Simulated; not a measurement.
# B3H3O3 (SMILES B1OBOBO1): a chain of runs

We compute a series of 38 runs (B3LYP/def2-SVP, UB3LYP/def2-SVP, PBE/def2-SVP, UPBE/def2-SVP, HF/def2-SVP, UHF/def2-SVP, MP2/def2-SVP, UMP2/def2-SVP, and more) of B3H3O3 and its partners. 

Program for the calculation: unnamed code.

**1. The system as given**

The species is B3H3O3 (9 atoms), meant as a singlet with charge 0. As SMILES, `B1OBOBO1`. The coordinates come from a PBE0-D4/def2-TZVP relaxation. This is one conformer, not always the lowest. The run starts from this shape.

Bond lengths: B1–O2 1.372 Å, O2–B3 1.372 Å, B3–O4 1.372 Å, O4–B5 1.372 Å, B1–O6 1.372 Å, B5–O6 1.372 Å, B1–H7 1.190 Å, B3–H8 1.190 Å, B5–H9 1.190 Å. Some angles: B1–O2–B3 120.3°, O2–B1–O6 119.7°, O2–B3–O4 119.7°, B3–O4–B5 120.3°, O4–B5–O6 119.7°, B1–O6–B5 120.3°, O2–B1–H7 120.2°, O6–B1–H7 120.2°, O2–B3–H8 120.2°, O4–B3–H8 120.2°.

**2. A geometry optimisation at B3LYP/def2-SVP (paw set gaussian, start density atoms) (run 1)**

Contents of molecule.yaml:

```yaml
crystal:
  periodic: [false, false, false]
  atoms:
    - {symbol: B, position_ang: [1.301600, 0.115800, -0.424700]}
    - {symbol: O, position_ang: [0.612800, -1.053500, -0.624800]}
    - {symbol: B, position_ang: [-0.686900, -1.172700, -0.202300]}
    - {symbol: O, position_ang: [-1.297400, -0.115400, 0.423200]}
    - {symbol: B, position_ang: [-0.614800, 1.056900, 0.626900]}
    - {symbol: O, position_ang: [0.684600, 1.168900, 0.201600]}
    - {symbol: H, position_ang: [2.429300, 0.216200, -0.792600]}
    - {symbol: H, position_ang: [-1.281900, -2.188700, -0.377500]}
    - {symbol: H, position_ang: [-1.147300, 1.972500, 1.170100]}
basis:
  gaussian:
    orbitals: def2-SVP
hamiltonian:
  xc: {name: B3LYP}
relax: {}
```

The run is started by

```
$ dft run molecule.yaml --threads 1 --pin off --max-ram 3480MiB --events-out events.jsonl --progress --plain --runs-dir runs
```

Output:

```text
Warning: RAYON_NUM_THREADS=1 ignored (pool sized by the plan → 1); use --threads N
The last accepted step is kept in runs//last_step.txt (removed where the run ends without a failure and the disk answers)
[... 40 lines left out ...]
Total energy: -8220.48405880 eV, -302.0972171168 hartree
[... 9 lines left out ...]
Dipole moment:    -0.000005     0.000004    -0.000016 e Å
```

Run time: 12 s. Hardware: 1 thread of Intel Xeon 6975P-C (Granite Rapids), shared host; peak memory 0.22 GiB.

The path in brief:

| step | energy from the first frame kept (eV) | largest force (eV/Å) |
| --- | --- | --- |
| 1 | 0.0000 | 0.2444 |
| 2 | -0.0060 | 0.0591 |
| 3 | -0.0063 | 0.1060 |
| 4 | -0.0067 | 0.0027 |

After the run. Bond lengths: B1–O2 1.374 Å, O2–B3 1.374 Å, B3–O4 1.374 Å, O4–B5 1.374 Å, B1–O6 1.374 Å, B5–O6 1.374 Å, B1–H7 1.200 Å, B3–H8 1.200 Å, B5–H9 1.200 Å. Some angles: B1–O2–B3 120.9°, O2–B1–O6 119.1°, O2–B3–O4 119.1°, B3–O4–B5 120.9°, O4–B5–O6 119.1°, B1–O6–B5 120.9°, O2–B1–H7 120.5°, O6–B1–H7 120.5°, O2–B3–H8 120.5°, O4–B3–H8 120.5°.

**3. The doublet cation: a structure relaxation at UB3LYP/def2-SVP (paw set gaussian, start density atoms) (run 2)**

Contents of run.yaml:

```yaml
crystal:
  periodic: [false, false, false]
  atoms:
    - {symbol: B, position_ang: [1.301600, 0.115800, -0.424700]}
    - {symbol: O, position_ang: [0.612800, -1.053500, -0.624800]}
    - {symbol: B, position_ang: [-0.686900, -1.172700, -0.202300]}
    - {symbol: O, position_ang: [-1.297400, -0.115400, 0.423200]}
    - {symbol: B, position_ang: [-0.614800, 1.056900, 0.626900]}
    - {symbol: O, position_ang: [0.684600, 1.168900, 0.201600]}
    - {symbol: H, position_ang: [2.429300, 0.216200, -0.792600]}
    - {symbol: H, position_ang: [-1.281900, -2.188700, -0.377500]}
    - {symbol: H, position_ang: [-1.147300, 1.972500, 1.170100]}
basis:
  gaussian: {orbitals: def2-SVP}
total_charge: 1
magnetization: {spin_polarized: true, initial_magnetization: 1}
hamiltonian: {xc: {name: B3LYP}}
relax: {}
```

The run is started by

```
$ dft run run.yaml --threads 1 --pin off --max-ram 3480MiB --events-out events.jsonl --progress --plain --runs-dir runs
```

Output, shortened:

```text
Warning: RAYON_NUM_THREADS=1 ignored (pool sized by the plan → 1); use --threads N
[... 1 set-up line as earlier in the session ...]
[... 61 lines left out ...]
Total energy: -8209.04785998 eV, -301.6769445617 hartree
[... 9 lines left out ...]
Dipole moment:    -0.022950    -0.002319     0.007544 e Å
```

Wall time 44 s (1 thread of Intel Xeon 6975P-C (Granite Rapids), shared host); peak memory 0.29 GiB.

Steps, from the record of the run:

| step | energy from the first frame kept (eV) | largest force (eV/Å) |
| --- | --- | --- |
| 1 | 0.0000 | 2.5671 |
| 2 | -0.2548 | 1.5199 |
| 3 | -0.3714 | 0.4243 |
| 4 | -0.3764 | 0.0997 |
| 5 | -0.3766 | 0.0282 |
| 6 | -0.3746 | 0.2119 |
| 7 | -0.3767 | 0.0098 |

After the run. Bond lengths: B1–O2 1.349 Å, O2–B3 1.400 Å, B3–O4 1.374 Å, O4–B5 1.374 Å, B1–O6 1.349 Å, B5–O6 1.400 Å, B1–H7 1.247 Å, B3–H8 1.193 Å, B5–H9 1.193 Å. Some angles: B1–O2–B3 121.5°, O2–B1–O6 123.3°, O2–B3–O4 109.8°, B3–O4–B5 134.0°, O4–B5–O6 109.8°, B1–O6–B5 121.5°, O2–B1–H7 118.3°, O6–B1–H7 118.3°, O2–B3–H8 124.8°, O4–B3–H8 125.4°.

Runs 3 to 38 aren't shown in full; the table further down has their settings and results.

**4. B3H2O3: a single-point energy at UPBE0-D4/def2-SVP (paw set gaussian, start density atoms) (run 39)**

Contents of molecule.yaml:

```yaml
crystal:
  periodic: [false, false, false]
  atoms:
    - {symbol: B, position_ang: [1.292265, 0.114980, -0.421579]}
    - {symbol: O, position_ang: [0.618981, -1.054734, -0.627605]}
    - {symbol: B, position_ang: [-0.688683, -1.181506, -0.204982]}
    - {symbol: O, position_ang: [-1.286405, -0.114463, 0.419649]}
    - {symbol: B, position_ang: [-0.616004, 1.065393, 0.630642]}
    - {symbol: O, position_ang: [0.690968, 1.171301, 0.200206]}
    - {symbol: H, position_ang: [-1.288004, -2.204438, -0.381367]}
    - {symbol: H, position_ang: [-1.152418, 1.987267, 1.177536]}
basis:
  gaussian: {orbitals: def2-SVP}
magnetization: {spin_polarized: true, initial_magnetization: 1}
hamiltonian: {xc: pbe0, dispersion: d4}
```

The run is started by

```
$ dft run molecule.yaml --threads 1 --pin off --max-ram 3480MiB --events-out events.jsonl --progress --plain --runs-dir runs
```

Output:

```text
Warning: RAYON_NUM_THREADS=1 ignored (pool sized by the plan → 1); use --threads N
Functional definition: PBE0
  name "PBE0"
  parameter a = 0.25
  parameter kappa = 0.804
  parameter beta = 0.06672455060314922
  exchange = (1 - a)*pbe_x(kappa = kappa, mu = beta*pi^2/3) + a*exact_x
  correlation = pbe_c(beta = beta)
912 factors; integrals over basis functions are off by at most 1.1e-3 eV
mean field evaluation 1: about -8185.7185 eV, gradient 4.3e1 eV
mean field evaluation 2: about -8178.2568 eV, gradient 6.3e1 eV
mean field evaluation 4: about -8192.0801 eV, gradient 4.6e-1 eV
mean field evaluation 8: about -8192.3085 eV, gradient 1.6e-1 eV
mean field evaluation 16: about -8192.3086 eV, gradient 3.0e-5 eV
mean field -8192.30858881 eV, -301.0617876927 hartree, gradient 3.1e-5 eV, S^2 0.752037; 0 other end points of the search recorded, 0 dependent functions left out
reference -8192.30861559 eV, -301.0617886766 hartree; 21, 20 occupied and 73, 74 virtual orbitals, 912 factors
Total energy: -8192.45538529 eV, -301.0671823638 hartree
```

It took 2.8 s on 1 thread of Intel Xeon 6975P-C (Granite Rapids), shared host; peak memory 0.25 GiB.

**5. Overview of the runs**

| run | level | task | broken bond | partner | energy (Eh) | wall time |
| --- | --- | --- | --- | --- | --- | --- |
| 1 | B3LYP/def2-SVP (paw set gaussian, start density atoms) | optimise | – | base | -302.097217 | 12 s |
| 2 | UB3LYP/def2-SVP (paw set gaussian, start density atoms) | optimise | – | cation | -301.676945 | 44 s |
| 3 | UB3LYP/def2-SVP (paw set gaussian, start density atoms) | optimise | – | anion | -302.063637 | 2.8 min |
| 4 | UB3LYP/def2-SVP (paw set gaussian, start density atoms) | optimise | (7, 1) | fragment | -301.416111 | 19 s |
| 5 | PBE/def2-SVP (paw set gaussian, start density atoms) | energy | – | base | -301.715942 | 1.2 s |
| 6 | UPBE/def2-SVP (paw set gaussian, start density atoms) | energy | – | cation | -301.314756 | 4.2 s |
| 7 | UPBE/def2-SVP (paw set gaussian, start density atoms) | energy | – | anion | -301.688520 | 2.6 s |
| 8 | UPBE/def2-SVP (paw set gaussian, start density atoms) | energy | (7, 1) | fragment | -0.498629 | 0.06 s |
| 9 | UPBE/def2-SVP (paw set gaussian, start density atoms) | energy | (7, 1) | fragment | -301.043898 | 1.9 s |
| 10 | B3LYP/def2-SVP (paw set gaussian, start density atoms) | energy | – | base | -302.097213 | 1.4 s |
| 11 | UB3LYP/def2-SVP (paw set gaussian, start density atoms) | energy | – | cation | -301.676940 | 5.4 s |
| 12 | UB3LYP/def2-SVP (paw set gaussian, start density atoms) | energy | – | anion | -302.063637 | 3 s |
| 13 | UB3LYP/def2-SVP (paw set gaussian, start density atoms) | energy | (7, 1) | fragment | -0.501259 | 0.06 s |
| 14 | UB3LYP/def2-SVP (paw set gaussian, start density atoms) | energy | (7, 1) | fragment | -301.416111 | 2.5 s |
| 15 | HF/def2-SVP (paw set gaussian, start density atoms) | energy | – | base | -300.467366 | 0.44 s |
| 16 | UHF/def2-SVP (paw set gaussian, start density atoms) | energy | – | cation | -300.040137 | 5.1 s |
| 17 | UHF/def2-SVP (paw set gaussian, start density atoms) | energy | – | anion | -300.401998 | 1.1 s |
| 18 | UHF/def2-SVP (paw set gaussian, start density atoms) | energy | (7, 1) | fragment | -0.499278 | 0.04 s |
| 19 | UHF/def2-SVP (paw set gaussian, start density atoms) | energy | (7, 1) | fragment | -299.820886 | 0.97 s |
| 20 | MP2/def2-SVP (paw set gaussian, start density atoms) | energy | – | base | -301.235294 | 0.82 s |
| 21 | UMP2/def2-SVP (paw set gaussian, start density atoms) | energy | – | cation | -300.770939 | 17 s |
| 22 | UMP2/def2-SVP (paw set gaussian, start density atoms) | energy | – | anion | -301.188659 | 1.3 s |
| 24 | UMP2/def2-SVP (paw set gaussian, start density atoms) | energy | (7, 1) | fragment | -300.563227 | 1.1 s |
| 25 | wB97M-V/def2-SVP (paw set gaussian, start density atoms) | energy | – | base | -301.992033 | 4.8 s |
| 26 | U-wB97M-V/def2-SVP (paw set gaussian, start density atoms) | energy | – | cation | -301.556230 | 16 s |
| 27 | U-wB97M-V/def2-SVP (paw set gaussian, start density atoms) | energy | – | anion | -301.949849 | 11 s |
| 28 | U-wB97M-V/def2-SVP (paw set gaussian, start density atoms) | energy | (7, 1) | fragment | -0.491712 | 0.12 s |
| 29 | U-wB97M-V/def2-SVP (paw set gaussian, start density atoms) | energy | (7, 1) | fragment | -301.314639 | 9 s |
| 30 | r2SCAN/def2-SVP (paw set gaussian, start density atoms) | energy | – | base | -301.918065 | 2.1 s |
| 31 | U-r2SCAN/def2-SVP (paw set gaussian, start density atoms) | energy | – | cation | -301.508367 | 6.6 s |
| 32 | U-r2SCAN/def2-SVP (paw set gaussian, start density atoms) | energy | – | anion | -301.890091 | 5.1 s |
| 33 | U-r2SCAN/def2-SVP (paw set gaussian, start density atoms) | energy | (7, 1) | fragment | -0.499209 | 0.16 s |
| 34 | U-r2SCAN/def2-SVP (paw set gaussian, start density atoms) | energy | (7, 1) | fragment | -301.245542 | 3.9 s |
| 35 | PBE0-D4/def2-SVP (paw set gaussian, start density atoms) | energy | – | base | -301.742898 | 1.4 s |
| 36 | UPBE0-D4/def2-SVP (paw set gaussian, start density atoms) | energy | – | cation | -301.318953 | 3.6 s |
| 37 | UPBE0-D4/def2-SVP (paw set gaussian, start density atoms) | energy | – | anion | -301.711804 | 3.3 s |
| 38 | UPBE0-D4/def2-SVP (paw set gaussian, start density atoms) | energy | (7, 1) | fragment | -0.500291 | 0.06 s |
| 39 | UPBE0-D4/def2-SVP (paw set gaussian, start density atoms) | energy | (7, 1) | fragment | -301.067182 | 2.8 s |

**6. Summary of results**

| quantity | value |
| --- | --- |
| B3H2O3, run 39: total energy | -301.06718 Eh |
| B3H2O3, run 39: dispersion energy | -14.16 kJ/mol |
| B3H2O3, run 39: ⟨S²⟩ | 0.752 |
| adiabatic electron affinity (to the doublet anion, shapes relaxed at B3LYP/def2-SVP, no zero-point term), r2SCAN/def2-SVP | -0.761 eV |
| adiabatic electron affinity (to the doublet anion, shapes relaxed at B3LYP/def2-SVP, no zero-point term), PBE0-D4/def2-SVP | -0.846 eV |
| dissociation energy of the H7–B1 bond into doublet H and doublet B3H2O3 (shapes relaxed at B3LYP/def2-SVP, no zero-point term), wB97M-V/def2-SVP | 5.053 eV |
| dissociation energy of the H7–B1 bond into doublet H and doublet B3H2O3 (shapes relaxed at B3LYP/def2-SVP, no zero-point term), r2SCAN/def2-SVP | 4.716 eV |
| dissociation energy of the H7–B1 bond into doublet H and doublet B3H2O3 (shapes relaxed at B3LYP/def2-SVP, no zero-point term), PBE0-D4/def2-SVP | 4.774 eV |
| adiabatic ionisation energy (to the doublet cation, shapes relaxed at B3LYP/def2-SVP, no zero-point term), B3LYP/def2-SVP | 11.436 eV |
| adiabatic ionisation energy (to the doublet cation, shapes relaxed at B3LYP/def2-SVP, no zero-point term), HF/def2-SVP | 11.625 eV |
| adiabatic ionisation energy (to the doublet cation, shapes relaxed at B3LYP/def2-SVP, no zero-point term), r2SCAN/def2-SVP | 11.148 eV |

What this shows: At r2SCAN/def2-SVP: the adiabatic electron affinity (to the doublet anion, shapes relaxed at B3LYP/def2-SVP, no zero-point term) is −0.76 eV (−73.4 kJ/mol). A negative value puts this state of the anion above the relaxed parent: the electron is not bound at this level, and such a value depends on the basis. At PBE0-D4/def2-SVP: the adiabatic electron affinity (to the doublet anion, shapes relaxed at B3LYP/def2-SVP, no zero-point term) is −0.85 eV (−19.5 kcal/mol). At wB97M-V/def2-SVP: the dissociation energy of the H7–B1 bond into doublet H and doublet B3H2O3 (shapes relaxed at B3LYP/def2-SVP, no zero-point term) is 5.05 eV (488 kJ/mol). At r2SCAN/def2-SVP: the dissociation energy of the H7–B1 bond into doublet H and doublet B3H2O3 (shapes relaxed at B3LYP/def2-SVP, no zero-point term) is 4.72 eV (109 kcal/mol). At PBE0-D4/def2-SVP: the dissociation energy of the H7–B1 bond into doublet H and doublet B3H2O3 (shapes relaxed at B3LYP/def2-SVP, no zero-point term) is 4.77 eV (461 kJ/mol). Totals of different functionals can't be ranked against each other. All runs together took 6 min, the longest 2.8 min.
